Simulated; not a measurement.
# Manganese, hcp under PBE: ground state and equation of state, part 2 of 3

The plan for manganese in the hcp structure: relax it, solve it on a dense k-mesh, switch on spin-orbit coupling, then scale the cell to 7 volumes from 88 to 112 % of the relaxed one and try a fit of the equation of state. The start is antiferromagnetic (alternate layers). The k-meshes are 14×14×8 for the relaxation; 24×24×13 for the dense run; 14×14×8 for spin-orbit coupling; 16×16×9 for the volumes.

DFT, PBE, plane waves (420 eV) with PAW, scalar-relativistic. Earlier steps stand in the parts before.

## (3) The energy on a finer k-mesh

The input, input.yaml:

```yaml
crystal:
  lattice:
    - [2.4836014582, 0.0, 0.0]
    - [-1.2418007291, 2.1508619557, 0.0]
    - [0.0, 0.0, 4.0219932926]
  atoms:
    - { symbol: Mn, position: [0.3333333333, 0.6666666667, 0.25], spin: 0.418 }
    - { symbol: Mn, position: [0.6666666667, 0.3333333333, 0.75], spin: -0.418 }
hamiltonian:
  xc: pbe
  pseudopotentials:
    kind: paw
    paw:
      Mn: "pseudopotentials/Mn.paw"
basis:
  ecutwfc: 420
  fft_grid_basis: typed
kpoints:
  mp_grid: { grid: [24, 24, 13], shift: [0, 0, 0] }
magnetization:
  spin_polarized: true
scf:
  occupations: { method: fermi_dirac, width: 0.05 }
output:
  write_density: true
  write_potential: true
  elf: true
  volumetric_format: npy
```

Run with:

```console
$ dft run input.yaml --threads 1 --pin off --max-ram 3584MiB --backend cpu --events-out ev --progress --plain --runs-dir out
```

The log of the run:

```text
Engine: dft, x86_64-unknown-linux-gnu
Pseudopotentials: kind: paw
Pseudopotential: Mn, paw, valence charge 15, recommended cutoff 420 eV (normal), <dir>
Functional definition: PBE
  parameter kappa = 0.804
  parameter beta = 0.06672455060314922
  exchange = pbe_x(kappa = kappa, mu = beta*pi^2/3)
  correlation = pbe_c(beta = beta)
Crystal: 2 atoms, lattice volume = 21.485 Å³
Basis set: ecut = 420 eV, 391 PW (Γ)
Bands: 20, of which v1, the nominal top of the filled ones, is band 15 counted from 1 (14 counted from 0)
Symmetry: 12 space group operations
Space group: P-6m2 (ITA 187), of the structure as read, at distance tolerance 2.8e-5 Å
Magnetic group: BNS 194.267 (UNI 1497), of the structure as read, at distance tolerance 2.8e-5 Å
k-points: 427 of 7488 (time reversal used)
Non-local potential: Mn, projectors of the file, l = 0: 3, l = 1: 2, l = 2: 3, l = 3: 1
PAW form: soft (Blöchl's): semilocal exchange-correlation on the pseudo side does not see the compensation charge
PAW one-centre angular grid: Mn, 590 points (default); XC on 64 Gauss nodes
Initial density: superposition of atomic densities (chi_scale 0.1, normalization cell)
Starting moments: Σ|m| = 0.836 μB on 2 of 2 sites
Starting magnetic order: antiferromagnet; an inversion exchanges its spin sublattices: spin-degenerate at every k-point
Initial wavefunctions: pseudopotential atomic-orbital guess
Functional: x = pbe(κ = 0.804, μ = 0.2195149727645171), c = pbe(β = 0.06672455060314922)
SCF iter   1: F=—  HF=-7798.766715 eV  |F-HF|=—  |Δ(HF+E_count)|=         —  Δρ=9.39e-2 (↑9.39e-2 ↓9.39e-2)  dr2=4.68e0  dr2_m=2.36e-1  M=0.000 μB ∫|m|=0.174 μB  β_m=0.30  ethr=3.10e-3  ⟨swp⟩=3.6  Hψ=62013  notcnv=0
Mixer restart at iter 1: flushing history
preconditioner: auto → none  [metal: Δε(μ)=0.003 eV  Ē_g=5.333 eV  σ=0.050 eV  W_gap=0.01  n_scr=2 (ndim 8)  ℏωp=30.0 eV  f_vac=0.000  D(μ)=1.87/eV (n_scr^D=22)  sad-step TF]
SCF iter   2: F=—  HF=-7796.519404 eV  |F-HF|=—  |Δ(HF+E_count)|=    2.25e0  Δρ=4.07e-2 (↑4.07e-2 ↓4.07e-2)  dr2=8.52e-1  dr2_m=8.16e-2  M=0.000 μB ∫|m|=0.241 μB  β_m=0.40  ethr=3.10e-3  ⟨swp⟩=3.4  Hψ=38565  notcnv=0  defer=226
SCF iter   3: F=—  HF=-7796.845615 eV  |F-HF|=—  |Δ(HF+E_count)|=   3.26e-1  Δρ=1.12e-2 (↑1.12e-2 ↓1.12e-2)  dr2=2.90e-2  dr2_m=3.77e-3  M=0.000 μB ∫|m|=0.331 μB  β_m=0.58  ethr=2.84e-3  ⟨swp⟩=2.0  Hψ=26516  notcnv=0  defer=226
SCF iter   4: F=—  HF=-7797.438118 eV  |F-HF|=—  |Δ(HF+E_count)|=   5.93e-1  Δρ=6.87e-3 (↑6.87e-3 ↓6.87e-3)  dr2=2.50e-2  dr2_m=2.32e-4  M=0.000 μB ∫|m|=0.364 μB  β_m=0.79  ethr=9.66e-5  ⟨swp⟩=3.0  Hψ=41378  notcnv=0  defer=132
SCF iter   5: F=—  HF=-7797.578580 eV  |F-HF|=—  |Δ(HF+E_count)|=   1.40e-1  Δρ=2.26e-3 (↑2.26e-3 ↓2.18e-3)  dr2=2.19e-3  dr2_m=2.87e-4  M=0.000 μB ∫|m|=0.388 μB  β_m=0.77  ethr=8.33e-5  ⟨swp⟩=3.3  Hψ=32763  notcnv=0  defer=132
SCF iter   6: F=—  HF=-7797.581356 eV  |F-HF|=—  |Δ(HF+E_count)|=   2.78e-3  Δρ=2.49e-3 (↑2.04e-3 ↓2.49e-3)  dr2=8.58e-4  dr2_m=7.66e-4  M=-0.000 μB ∫|m|=0.414 μB  β_m=0.89  ethr=7.30e-6  ⟨swp⟩=2.0  Hψ=24223  notcnv=0  defer=122
SCF iter   7: F=—  HF=-7797.582094 eV  |F-HF|=—  |Δ(HF+E_count)|=         —  Δρ=3.24e-3 (↑3.24e-3 ↓2.33e-3)  dr2=1.96e-3  dr2_m=9.81e-4  M=0.001 μB ∫|m|=0.431 μB  β_m=0.89  ethr=2.86e-6  ⟨swp⟩=1.9  Hψ=20088  notcnv=0  defer=122
Mixer restart at iter 7: flushing history
SCF iter   8: F=—  HF=-7797.585006 eV  |F-HF|=—  |Δ(HF+E_count)|=   2.91e-3  Δρ=4.18e-3 (↑3.58e-3 ↓4.18e-3)  dr2=1.13e-2  dr2_m=9.13e-5  M=-0.002 μB ∫|m|=0.437 μB  β_m=0.46  ethr=2.86e-6  ⟨swp⟩=2.8  Hψ=37156  notcnv=0  defer=122  recentre
SCF iter   9: F=—  HF=-7797.582958 eV  |F-HF|=—  |Δ(HF+E_count)|=   2.05e-3  Δρ=4.00e-3 (↑4.00e-3 ↓8.71e-4)  dr2=3.73e-3  dr2_m=8.81e-4  M=0.002 μB ∫|m|=0.451 μB  β_m=0.33  ethr=2.86e-6  ⟨swp⟩=2.6  Hψ=37907  notcnv=0  defer=113
SCF iter  10: F=—  HF=-7797.582998 eV  |F-HF|=—  |Δ(HF+E_count)|=   3.99e-5  Δρ=2.82e-3 (↑1.75e-3 ↓2.82e-3)  dr2=6.27e-4  dr2_m=9.24e-4  M=-0.001 μB ∫|m|=0.467 μB  β_m=0.30  ethr=2.86e-6  ⟨swp⟩=2.8  Hψ=34705  notcnv=0  defer=110
SCF iter  11: F=-7797.582969 eV  HF=-7797.583067 eV  |F-HF|=9.84e-5  |Δ(HF+E_count)|=   6.94e-5  Δρ=2.18e-3 (↑1.87e-3 ↓2.18e-3)  dr2=3.29e-5  dr2_m=8.06e-4  M=-0.000 μB ∫|m|=0.491 μB  β_m=0.36  ethr=2.09e-6  ⟨swp⟩=2.0  Hψ=22508  notcnv=0  defer=109
SCF iter  12: F=-7797.583070 eV  HF=-7797.583162 eV  |F-HF|=9.21e-5  |Δ(HF+E_count)|=   9.48e-5  Δρ=2.11e-3 (↑1.94e-3 ↓2.11e-3)  dr2=1.01e-5  dr2_m=8.04e-4  M=-0.000 μB ∫|m|=0.524 μB  β_m=0.01  ethr=1.10e-7  ⟨swp⟩=2.3  Hψ=26954  notcnv=0  defer=108
SCF iter  13: F=-7797.582742 eV  HF=-7797.583086 eV  |F-HF|=3.44e-4  |Δ(HF+E_count)|=   7.55e-5  Δρ=2.54e-3 (↑2.54e-3 ↓1.54e-3)  dr2=4.65e-4  dr2_m=7.29e-4  M=0.001 μB ∫|m|=0.538 μB  β_m=0.42  ethr=3.37e-8  ⟨swp⟩=3.0  Hψ=34899  notcnv=0  defer=108  recentre
SCF iter  14: F=-7797.583190 eV  HF=-7797.583271 eV  |F-HF|=8.11e-5  |Δ(HF+E_count)|=   1.84e-4  Δρ=1.97e-3 (↑1.89e-3 ↓1.97e-3)  dr2=2.42e-6  dr2_m=7.34e-4  M=-0.000 μB ∫|m|=0.571 μB  β_m=0.01  ethr=3.37e-8  ⟨swp⟩=2.9  Hψ=33769  notcnv=0  defer=108
SCF iter  15: F=-7797.583075 eV  HF=-7797.583262 eV  |F-HF|=1.87e-4  |Δ(HF+E_count)|=   9.06e-6  Δρ=1.98e-3 (↑1.54e-3 ↓1.98e-3)  dr2=1.79e-4  dr2_m=5.37e-4  M=0.000 μB ∫|m|=0.591 μB  β_m=0.02  ethr=8.08e-9  ⟨swp⟩=3.0  Hψ=39574  notcnv=0  defer=108  recentre
SCF iter  16: F=-7797.583210 eV  HF=-7797.583307 eV  |F-HF|=9.70e-5  |Δ(HF+E_count)|=   4.53e-5  Δρ=1.87e-3 (↑1.72e-3 ↓1.87e-3)  dr2=3.64e-5  dr2_m=6.17e-4  M=0.000 μB ∫|m|=0.592 μB  β_m=0.01  ethr=8.08e-9  ⟨swp⟩=2.8  Hψ=32644  notcnv=0  defer=108
SCF iter  17: F=-7797.583302 eV  HF=-7797.583370 eV  |F-HF|=6.77e-5  |Δ(HF+E_count)|=   6.30e-5  Δρ=1.75e-3 (↑1.66e-3 ↓1.75e-3)  dr2=2.86e-5  dr2_m=5.50e-4  M=0.000 μB ∫|m|=0.628 μB  β_m=0.02  ethr=8.08e-9  ⟨swp⟩=2.9  Hψ=33962  notcnv=0  defer=108
SCF iter  18: F=-7797.583518 eV  HF=-7797.583527 eV  |F-HF|=9.04e-6  |Δ(HF+E_count)|=   1.57e-4  Δρ=1.12e-3 (↑1.06e-3 ↓1.12e-3)  dr2=1.14e-5  dr2_m=2.24e-4  M=-0.000 μB ∫|m|=0.739 μB  β_m=0.11  ethr=8.08e-9  ⟨swp⟩=3.2  Hψ=41491  notcnv=0  defer=107
SCF iter  19: F=-7797.583459 eV  HF=-7797.583500 eV  |F-HF|=4.11e-5  |Δ(HF+E_count)|=   2.68e-5  Δρ=1.73e-3 (↑1.73e-3 ↓1.60e-3)  dr2=1.29e-5  dr2_m=5.40e-4  M=-0.001 μB ∫|m|=0.959 μB  β_m=0.11  ethr=8.08e-9  ⟨swp⟩=3.8  Hψ=50176  notcnv=0  defer=106  recentre
SCF iter  20: F=-7797.583584 eV  HF=-7797.583564 eV  |F-HF|=2.08e-5  |Δ(HF+E_count)|=   6.35e-5  Δρ=3.31e-4 (↑3.05e-4 ↓3.31e-4)  dr2=6.75e-6  dr2_m=1.51e-5  M=-0.000 μB ∫|m|=0.810 μB  β_m=0.34  ethr=8.08e-9  ⟨swp⟩=3.5  Hψ=47265  notcnv=0  defer=103
SCF iter  21: F=-7797.583591 eV  HF=-7797.583586 eV  |F-HF|=5.44e-6  |Δ(HF+E_count)|=   2.23e-5  Δρ=3.16e-4 (↑2.17e-4 ↓3.16e-4)  dr2=3.85e-6  dr2_m=1.28e-5  M=-0.000 μB ∫|m|=0.824 μB  β_m=0.47  ethr=8.08e-9  ⟨swp⟩=2.1  Hψ=30038  notcnv=0  defer=102
SCF iter  22: F=-7797.583590 eV  HF=-7797.583595 eV  |F-HF|=5.69e-6  |Δ(HF+E_count)|=   9.51e-6  Δρ=1.26e-4 (↑8.77e-5 ↓1.26e-4)  dr2=7.92e-6  dr2_m=5.76e-7  M=-0.000 μB ∫|m|=0.847 μB  β_m=0.37  ethr=8.08e-9  ⟨swp⟩=2.6  Hψ=32370  notcnv=0  defer=102
SCF iter  23: F=-7797.583597 eV  HF=-7797.583597 eV  |F-HF|=6.59e-8  |Δ(HF+E_count)|=   1.26e-6  Δρ=2.42e-5 (↑1.63e-5 ↓2.42e-5)  dr2=6.82e-8  dr2_m=5.12e-8  M=-0.000 μB ∫|m|=0.843 μB  β_m=0.46  ethr=8.08e-9  ⟨swp⟩=2.2  Hψ=25676  notcnv=0  defer=102
SCF iter  24: F=-7797.583597 eV  HF=-7797.583597 eV  |F-HF|=5.53e-8  |Δ(HF+E_count)|=   6.60e-8  Δρ=1.60e-5 (↑1.07e-5 ↓1.60e-5)  dr2=6.84e-8  dr2_m=2.08e-8  M=-0.000 μB ∫|m|=0.843 μB  β_m=0.50  ethr=2.27e-10  ⟨swp⟩=2.0  Hψ=29576  notcnv=0  defer=102
SCF iter  25: F=-7797.583597 eV  HF=-7797.583597 eV  |F-HF|=8.38e-9  |Δ(HF+E_count)|=   5.32e-8  Δρ=8.22e-6 (↑7.04e-6 ↓8.22e-6)  dr2=5.07e-8  dr2_m=1.82e-9  M=-0.000 μB ∫|m|=0.843 μB  β_m=0.75  ethr=2.27e-10  ⟨swp⟩=1.6  Hψ=19001  notcnv=0  defer=102
SCF iter  26: F=-7797.583597 eV  HF=-7797.583597 eV  |F-HF|=6.08e-10  |Δ(HF+E_count)|=   3.67e-8  Δρ=2.07e-6 (↑2.07e-6 ↓1.78e-6)  dr2=1.82e-9  dr2_m=1.77e-10  M=-0.000 μB ∫|m|=0.843 μB  β_m=0.82  ethr=1.69e-10  ⟨swp⟩=2.0  Hψ=22335  notcnv=0  defer=102
SCF iter  27: F=-7797.583597 eV  HF=-7797.583597 eV  |F-HF|=6.18e-11  |Δ(HF+E_count)|=   1.53e-9  Δρ=6.90e-7 (↑6.90e-7 ↓2.11e-7)  dr2=7.76e-11  dr2_m=2.58e-11  M=-0.000 μB ∫|m|=0.843 μB  ethr=6.07e-12  ⟨swp⟩=1.9  Hψ=47262  notcnv=0
SCF 1 converged in 27 iterations: F = -7797.583597 eV  dr2 = 7.76e-11
at 3 of the mixer's solves, the last at iteration 13, it left a direction of its history that read negative out of its fit and stepped the other way along it
SCF converged after 27 iterations
Magnetization: -0.0000 μB (15.0000 up, 15.0000 down)
Absolute magnetization: 0.8428 μB (∫|ρ↑−ρ↓|, with the PAW one-centre terms)
Spin contamination: 0.1380 ħ² per cell (⟨S²⟩ above its minimum at these occupations)
Per-site moments (μB) at R_I (Å): [(0.4031489646756475, 1.0188165117645862), (-0.40315028537093994, 1.0188165117645862)]
Free energy (F): -7797.583597 eV
Harris-Foulkes:  -7797.583597 eV  (|F-HF|=6.18e-11)
Internal energy: -7797.562965 eV  (E = F + TS)
E sigma→0 (E₀):  -7797.573281 eV
Entropy (-TS):   -0.020632 eV (-10.316 meV/atom)
Fermi energy:    20.203226 eV
--- Per-component energies (eV) ---
  E_band       = -313.966272
  E_kinetic    = 617.238825
  E_local      = -3123.645247  (includes V_loc(G=0)·N_el)
  E_nonlocal   = 472.853518
  E_hartree    = 1301.055203
  E_xc         = -231.729074
  E_vxc        = -296.990881  (∫ρ·V_xc dr)
  E_paw        = -2592.524969  (= ΣΔE_a)
  E_vpaw       = -585.532506  (= ΣTr[D̂ρ^β])
  E_aug_tail   = -0.000017  (compensation charges beyond the density's cutoff)
  E_ewald      = -4240.811203
  E_smearing   = -0.020632  (= −TS)
  E_closure    = 0.000000  (closes the sum)
  Σ components = -7797.583597   (vs F -7797.583597, Δ=0.00e0)
--- Band table (eV; the first three rows and the last of 854) ---
  k-point 0 ↑: bands = ["-59.0959", "-58.6201", "-28.0787", "-27.4933", "-27.4933", "-27.1358", "-27.0813", "-27.0813", "11.9693", "15.7560", "19.2226", "19.2226", "19.2511", "19.7853", "19.7853", "20.2346", "20.2346", "20.8884", "21.8947", "21.8947"]
  k-point 1 ↑: bands = ["-59.0952", "-58.6209", "-28.0697", "-27.4929", "-27.4929", "-27.1456", "-27.0817", "-27.0817", "12.0331", "15.7475", "19.2019", "19.2019", "19.2255", "19.7518", "19.7518", "20.2951", "20.2951", "20.7046", "21.8931", "21.8931"]
  k-point 2 ↑: bands = ["-59.0930", "-58.6232", "-28.0435", "-27.4919", "-27.4919", "-27.1737", "-27.0828", "-27.0828", "12.2224", "15.7111", "19.1513", "19.1545", "19.1545", "19.6701", "19.6701", "20.2392", "20.4466", "20.4466", "21.8843", "21.8843"]
  k-point 426 ↓: bands = ["-58.9695", "-58.5204", "-27.9524", "-27.8993", "-27.8795", "-27.4854", "-27.3655", "-27.1783", "17.3549", "17.3727", "17.5220", "17.5261", "18.4913", "18.7150", "20.1802", "20.3534", "21.8757", "21.9557", "27.8776", "28.0095"]
```

Run time: 2.7 min. Hardware: 1 thread of Intel Xeon Platinum 8259CL at 2.50GHz (Skylake/Cascade Lake), shared host; peak memory 0.77 GiB.

Density in a lattice plane of the grid's cell (edges 2.48 and 4.02 Å, at 0.333 of the third edge), which holds Mn. It is the smooth density of the valence electrons, not physical close to the nuclei.

Values in e/Å³, 12 rows by 8 columns:
```
 0.40  0.32  0.33  0.50  1.30  2.50  2.13  0.93
 0.68  0.37  0.42  1.19  6.03 13.43 11.14  3.76
 0.93  0.41  0.48  1.85 10.66 24.03 19.91  6.53
 0.68  0.37  0.42  1.18  5.95 13.26 11.00  3.71
 0.40  0.32  0.33  0.50  1.34  2.58  2.19  0.95
 0.33  0.32  0.32  0.35  0.42  0.50  0.48  0.39
 0.40  0.48  0.47  0.39  0.35  0.34  0.34  0.36
 0.68  1.14  1.10  0.62  0.39  0.34  0.34  0.42
 0.93  1.80  1.72  0.84  0.43  0.34  0.35  0.47
 0.68  1.15  1.11  0.63  0.39  0.34  0.34  0.42
 0.40  0.47  0.47  0.39  0.35  0.34  0.34  0.36
 0.33  0.31  0.32  0.34  0.40  0.46  0.44  0.38
```
Columns run along the first of these edges and rows up along the second, over one cell in 8 and 12 even steps from the bottom left corner. Atoms in the plane (fractional): Mn at (0.67, 0.75).

Spin density (up less down) in a lattice plane of the grid's cell (edges 2.48 and 4.02 Å, at 0.333 of the third edge), which holds Mn.

Ten even steps from ' ' (-0.73 e/Å³) to '@' (0.04 e/Å³):
```
@@@@@@@@@@@@@@@@@@@@@@@@@@@@
@@@@@@@@@@@@%%%%%%%%%%%%%%@@
@@@@@@@@@@@@%%##++++++**##%%
@@@@@@@@@@@@%%**--....==##%%
@@@@@@@@@@@@%%**::    ==##%%
@@@@@@@@@@@@%%**--....==##%%
@@@@@@@@@@@@%%##++==++**##%%
@@@@@@@@@@@@%%%%%%##%%%%%%@@
@@@@@@@@@@@@@@@@@@@@@@@@@@@@
@@@@@@@@@@@@@@@@@@@@@@@@@@@@
@@@@@@@@@@@@@@@@@@@@@@@@@@@@
@@@@@@@@@@@@@@@@@@@@@@@@@@@@
@@@@@@@@@@@@@@@@@@@@@@@@@@@@
@@@@@@@@@@@@@@@@@@@@@@@@@@@@
@@@@@@@@@@@@@@@@@@@@@@@@@@@@
@@@@@@@@@@@@@@@@@@@@@@@@@@@@
@@@@@@@@@@@@@@@@@@@@@@@@@@@@
@@@@@@@@@@@@@@@@@@@@@@@@@@@@
@@@@@@@@@@@@@@@@@@@@@@@@@@@@
@@@@@@@@@@@@@@@@@@@@@@@@@@@@
```
Columns run along the first of these edges and rows up along the second, over one cell in 14 and 20 even steps from the bottom left corner. Atoms in the plane (fractional): Mn at (0.67, 0.75).

## (4) With spin-orbit coupling

The input, input.yaml:

```yaml
crystal:
  lattice:
    - [2.4836014582, 0.0, 0.0]
    - [-1.2418007291, 2.1508619557, 0.0]
    - [0.0, 0.0, 4.0219932926]
  atoms:
    - { symbol: Mn, position: [0.3333333333, 0.6666666667, 0.25], spin: 0.403, spin_axis: [0, 0, 1] }
    - { symbol: Mn, position: [0.6666666667, 0.3333333333, 0.75], spin: -0.403, spin_axis: [0, 0, 1] }
hamiltonian:
  xc: pbe
  pseudopotentials:
    kind: paw_fr
    paw:
      Mn: "pseudopotentials/Mn.paw"
basis:
  ecutwfc: 420
  fft_grid_basis: typed
kpoints:
  mp_grid: { grid: [14, 14, 8], shift: [0, 0, 0] }
magnetization:
  noncollinear: true
  spin_orbit: true
scf:
  occupations: { method: fermi_dirac, width: 0.05 }
```

Run with:

```console
$ dft run input.yaml --threads 1 --pin off --max-ram 3584MiB --backend cpu --events-out ev --progress --plain --runs-dir out
```

The log of the run, cut to the lines that bear on the results:

```text
[...]
Pseudopotentials: kind: paw_fr
Pseudopotential: Mn, paw_fr, valence charge 15, recommended cutoff 420 eV (normal), <dir>
[... 1 set-up line as earlier in the session ...]
[...]
Crystal: 2 atoms, lattice volume = 21.485 Å³
Basis set: ecut = 420 eV, 391 PW (Γ)
Bands: 38, of which v1, the nominal top of the filled ones, is band 30 counted from 1 (29 counted from 0)
Symmetry: 12 space group operations + 12 with time reversal
[...]
SCF converged after 21 iterations
Magnetization: |M| = 0.0000 μB,  M = (-0.0000, +0.0000, +0.0000) μB
Absolute magnetization: 0.8470 μB (∫|m|, with the PAW one-centre terms)
  site 0: m = (-0.0000, -0.0000, +0.4051) μB, |m| = 0.4051 μB  (R = 1.02 Å)
  site 1: m = (+0.0000, -0.0000, -0.4051) μB, |m| = 0.4051 μB  (R = 1.02 Å)
Free energy (F): -7797.900760 eV
[...]
E sigma→0 (E₀):  -7797.890705 eV
Entropy (-TS):   -0.020109 eV (-10.054 meV/atom)
Fermi energy:    20.208164 eV
[...]
```

Wall time 1.8 min (1 thread of Intel Xeon Platinum 8259CL at 2.50GHz (Skylake/Cascade Lake), shared host); peak memory 0.72 GiB.

Side by side:

|  | scalar-relativistic | with spin-orbit coupling |
| --- | --- | --- |
| k-mesh | 24×24×13 | 14×14×8 |
| gap on the mesh | none (levels filled in part) | none (levels filled in part) |
| magnetic state | antiferromagnetic | antiferromagnetic |

The meshes differ, so small differences between the columns need not come from spin-orbit coupling.

## (5) At 88 % of the relaxed volume

The input, input.yaml:

```yaml
crystal:
  lattice:
    - [2.3799954688, 0.0, 0.0]
    - [-1.1899977344, 2.0611365369, 0.0]
    - [0.0, 0.0, 3.8542117054]
  atoms:
    - { symbol: Mn, position: [0.3333333333, 0.6666666667, 0.25], spin: 0.403 }
    - { symbol: Mn, position: [0.6666666667, 0.3333333333, 0.75], spin: -0.403 }
hamiltonian:
  xc: pbe
  pseudopotentials:
    kind: paw
    paw:
      Mn: "pseudopotentials/Mn.paw"
basis:
  ecutwfc: 420
  fft_grid_basis: typed
kpoints:
  mp_grid: { grid: [16, 16, 9], shift: [0, 0, 0] }
magnetization:
  spin_polarized: true
scf:
  occupations: { method: fermi_dirac, width: 0.05 }
  lower_state_search: "off"
output:
  stress: true
  write_density: true
  write_potential: true
  elf: true
  volumetric_format: npy
```

Run with:

```console
$ dft run input.yaml --threads 1 --pin off --max-ram 3584MiB --backend cpu --events-out ev --progress --plain --runs-dir out
```

The log of the run, cut to the lines that bear on the results:

```text
[...]
[... 3 set-up lines as earlier in the session ...]
[...]
Crystal: 2 atoms, lattice volume = 18.907 Å³
Basis set: ecut = 420 eV, 373 PW (Γ)
Bands: 20, of which v1, the nominal top of the filled ones, is band 15 counted from 1 (14 counted from 0)
[... 1 set-up line as earlier in the session ...]
Space group: P-6m2 (ITA 187), of the structure as read, at distance tolerance 2.7e-5 Å
Magnetic group: BNS 194.267 (UNI 1497), of the structure as read, at distance tolerance 2.7e-5 Å
[...]
WARN: the starting moments were not kept: the SCF closed with an absolute magnetisation of 3.0e-6 μB, where they sum to 0.806 μB in size (2 sites). That is at most 0.1 of that sum. Measured as dr2_m measures the in/out step, that magnetisation stands 6.3e-12 eV from none, at or under the [...]
Spin contamination: 0.0000 ħ² per cell (⟨S²⟩ above its minimum at these occupations)
Per-site moments (μB) at R_I (Å): [(-1.7519202956738022e-6, 0.9763155330344597), (1.0069634958477553e-6, 0.9763155330344597)]
Free energy (F): -7797.262664 eV
[...]
E sigma→0 (E₀):  -7797.253781 eV
Entropy (-TS):   -0.017766 eV (-8.883 meV/atom)
Fermi energy:    23.442149 eV
[...]
--- Stress (GPa, compression-positive) ---
       46.199102       0.000000       0.000000
        0.000000      46.199102       0.000000
        0.000000       0.000000      45.466241
  P = ⅓ Tr σ = 45.9548 GPa (459.548 kbar)
--- Band table (eV; the first three rows and the last of 300) ---
[... band rows left out ...]
[...]
```

Run time: 69 s. Hardware: 1 thread of Intel Xeon Platinum 8259CL at 2.50GHz (Skylake/Cascade Lake), shared host; peak memory 0.52 GiB.

## (6) At 92 % of the relaxed volume

input.yaml, as its differences from that of step 5:

```diff
@@ -2,5 +2,5 @@
   lattice:
-    - [2.3799954688, 0.0, 0.0]
-    - [-1.1899977344, 2.0611365369, 0.0]
-    - [0.0, 0.0, 3.8542117054]
+    - [2.4155230271, 0.0, 0.0]
+    - [-1.2077615135, 2.0919043049, 0.0]
+    - [0.0, 0.0, 3.9117457355]
   atoms:
@@ -26,5 +26 @@
   stress: true
-  write_density: true
-  write_potential: true
-  elf: true
-  volumetric_format: npy
```

Run with:

```console
$ dft run input.yaml --threads 1 --pin off --max-ram 3584MiB --backend cpu --events-out ev --progress --plain --runs-dir out
```

The log of the run, cut to the lines that bear on the results:

```text
[...]
[... 3 set-up lines as earlier in the session ...]
[...]
Crystal: 2 atoms, lattice volume = 19.766 Å³
Basis set: ecut = 420 eV, 379 PW (Γ)
Bands: 20, of which v1, the nominal top of the filled ones, is band 15 counted from 1 (14 counted from 0)
[... 2 set-up lines as earlier in the session ...]
Magnetic group: BNS 194.267 (UNI 1497), of the structure as read, at distance tolerance 2.7e-5 Å
[...]
WARN: the starting moments were not kept: the SCF closed with an absolute magnetisation of 2.6e-6 μB, where they sum to 0.806 μB in size (2 sites). That is at most 0.1 of that sum. Measured as dr2_m measures the in/out step, that magnetisation stands 5.8e-12 eV from none, at or under the [...]
Absolute magnetization: 0.0000 μB (∫|ρ↑−ρ↓|, with the PAW one-centre terms)
Spin contamination: 0.0000 ħ² per cell (⟨S²⟩ above its minimum at these occupations)
Per-site moments (μB) at R_I (Å): [(-8.437789808273341e-7, 0.9908895553166888), (-1.659506748706426e-6, 0.9908895553166888)]
Free energy (F): -7797.455948 eV
[...]
E sigma→0 (E₀):  -7797.446444 eV
Entropy (-TS):   -0.019007 eV (-9.504 meV/atom)
Fermi energy:    22.272148 eV
[...]
--- Stress (GPa, compression-positive) ---
       27.000658       0.000000       0.000000
        0.000000      27.000658       0.000000
        0.000000       0.000000      26.436164
  P = ⅓ Tr σ = 26.8125 GPa (268.125 kbar)
```

It took 53 s on 1 thread of Intel Xeon Platinum 8259CL at 2.50GHz (Skylake/Cascade Lake), shared host; peak memory 0.51 GiB.

(Part 2 of 3 ends here.)
